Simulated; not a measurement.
**CH9BN2Si: single point in a Gaussian basis in Python**

Aim: a single point in a Gaussian basis, for CH9BN2Si, run from a script.

All numbers are computed with an electronic-structure code, driven from Python. Level of theory: MP2/def2-TZVP.

### 1 The system

Bond lengths: C1–N2 1.422 Å, N2–Si3 1.782 Å, Si3–B4 1.995 Å, B4–N5 1.455 Å, C1–H6 1.120 Å, C1–H7 1.162 Å, C1–H8 1.099 Å, N2–H9 1.062 Å, Si3–H10 1.448 Å, Si3–H11 1.512 Å, B4–H12 1.191 Å, N5–H13 1.004 Å, N5–H14 1.055 Å. Angles (14 of 21 angles, heavy atoms first): C1–N2–Si3 107.6°, N2–Si3–B4 109.4°, Si3–B4–N5 122.6°, C1–N2–H9 105.2°, Si3–N2–H9 107.7°, N2–C1–H6 112.3°, N2–C1–H7 107.8°, N2–C1–H8 114.4°, N2–Si3–H10 111.7°, N2–Si3–H11 109.1°, B4–Si3–H10 111.9°, B4–Si3–H11 106.7°, Si3–B4–H12 114.6°, N5–B4–H12 122.8°.

No structure file is read: the coordinates are typed or built in the script.

### 2 Script

Input file energy_ch9bn2si.py:

```python
"""Electronic structure of the CH9BN2Si molecule."""

import dft as az
from ase import Atoms

atoms = Atoms(["C", "N", "Si", "B", "N", "H", "H", "H", "H", "H", "H", "H", "H", "H"], positions=[
    (-1.5328, 1.4685, 0.9624),
    (-0.7189, 0.9176, -0.0659),
    (-0.2343, -0.7178, 0.4503),
    (1.0195, -1.4942, -0.8934),
    (2.2547, -0.8325, -1.2859),
    (-2.5049, 0.9231, 1.0739),
    (-1.857, 2.5327, 0.6275),
    (-1.0134, 1.6207, 1.9189),
    (0.1539, 1.5219, -0.0834),
    (-1.383, -1.5705, 0.6736),
    (0.5293, -0.621, 1.7518),
    (0.6487, -2.5131, -1.3873),
    (2.6445, -1.3725, -2.0375),
    (1.9807, 0.108, -1.6763),
])
mol = az.Crystal.molecule_from_ase(atoms)

calculation = mol.calculation()
calculation = calculation.basis(gaussian="def2-TZVP").correlation("MP2")
report = calculation.session().plan(threads=1).execute().report

print("reference energy %16.6f eV" % report["reference_energy_ev"])
print("total energy     %16.6f eV" % report["free_energy_ev"])
print("occupied orbitals outside the frozen core (up, down):", report["n_occupied"], " frozen:", report["n_frozen"], " virtual:", report["n_virtual"])

print("correlation energy", round(report["free_energy_ev"] - report["reference_energy_ev"], 5), "eV")
cluster = report["correlation"].get("coupled_cluster")
if cluster:
    print("cycles", cluster["cycles"], " T1 diagnostic", round(cluster["t1_diagnostic"], 4), " largest double", round(cluster["largest_double"], 4))

state = report["mean_field"]["state"]
print(f"mean field: {state['energy']['hartree']:.7f} Ha, <S^2> = {abs(state['spin_squared']):.4f}, stability: {state.get('stability', {}).get('kind')}")
```

### 3 The run

Launch:

```sh
python energy_ch9bn2si.py
```

The program printed:

```text
reference energy    -12672.359464 eV
total energy        -12694.355975 eV
occupied orbitals outside the frozen core (up, down): [15, 15]  frozen: 9  virtual: [191, 191]
correlation energy -21.99651 eV
mean field: -465.7006207 Ha, <S^2> = 0.0000, stability: minimum
```

Wall time 6.7 s (1 thread of Arm Neoverse V2, shared host); peak memory 0.52 GiB.

Lines on the test bed's own set-up are left out of the output.

### 4 What the engine kept of the run

From the engine's report, whether the script printed it or not:

| item | value |
| --- | --- |
| SCF cycles in all | 15 |
| orbitals (without the frozen core) | 206 |
| total energy (eV) | -12694.35597 |

### 5 Again, from the shell

Run from a file, the same calculation prints its log.

Input file input.yaml:

```yaml
crystal:
  periodic: [false, false, false]
  atoms:
    - { symbol: C, position_ang: [-1.5328, 1.4685, 0.9624] }
    - { symbol: "N", position_ang: [-0.7189, 0.9176, -0.0659] }
    - { symbol: Si, position_ang: [-0.2343, -0.7178, 0.4503] }
    - { symbol: B, position_ang: [1.0195, -1.4942, -0.8934] }
    - { symbol: "N", position_ang: [2.2547, -0.8325, -1.2859] }
    - { symbol: H, position_ang: [-2.5049, 0.9231, 1.0739] }
    - { symbol: H, position_ang: [-1.857, 2.5327, 0.6275] }
    - { symbol: H, position_ang: [-1.0134, 1.6207, 1.9189] }
    - { symbol: H, position_ang: [0.1539, 1.5219, -0.0834] }
    - { symbol: H, position_ang: [-1.383, -1.5705, 0.6736] }
    - { symbol: H, position_ang: [0.5293, -0.621, 1.7518] }
    - { symbol: H, position_ang: [0.6487, -2.5131, -1.3873] }
    - { symbol: H, position_ang: [2.6445, -1.3725, -2.0375] }
    - { symbol: H, position_ang: [1.9807, 0.108, -1.6763] }
basis:
  gaussian: { orbitals: def2-TZVP }
correlation:
  method: mp2
```

Launch:

```sh
dft run input.yaml --threads 1 --pin off --max-ram 4096MiB --backend cpu --events-out ev --progress --plain --runs-dir out
```

The program printed:

```text
Warning: RAYON_NUM_THREADS=1 ignored (pool sized by the plan → 1); use --threads N
Engine: dft, aarch64-unknown-linux-gnu
Functional definition: HF
  exchange = exact_x
  correlation = 0
1461 factors; integrals over basis functions are off by at most 1.2e-3 eV
mean field evaluation 1: about -12667.3058 eV, gradient 4.4e1 eV
mean field evaluation 2: about -12667.5187 eV, gradient 4.4e1 eV
mean field evaluation 4: about -12672.2773 eV, gradient 4.6e0 eV
mean field evaluation 8: about -12672.3590 eV, gradient 2.8e-1 eV
mean field -12672.35946420 eV, -465.7006206757 hartree, gradient 1.6e-6 eV, S^2 0.000000; 0 other end points of the search recorded, 0 dependent functions left out
9 core orbitals not correlated: weight in the atoms' cores, before any rotation towards them, 1.000 or more for the frozen orbitals, at most 0.000 for the correlated occupied ones
reference -12672.35946420 eV, -465.7006206757 hartree; 15, 15 occupied and 191, 191 virtual orbitals, 1461 factors
second order -21.99651079 eV of doubles, -0.00000000 eV of singles
Total energy: -12694.35597499 eV, -466.5089775375 hartree
```

Run time: 6.3 s. Hardware: 1 thread of Arm Neoverse V2, shared host; peak memory 0.44 GiB.

Script and command line differ by 0.000 meV in the energy.

### 6 What came out

| quantity | value |
| --- | --- |
| total energy | -12694.3560 eV |

In words: What to keep in mind:
- The geometry is a force-field or estimated start, not a minimum of this method, and the basis set is short of its limit.
- Inner cores stay frozen, so this is valence correlation.
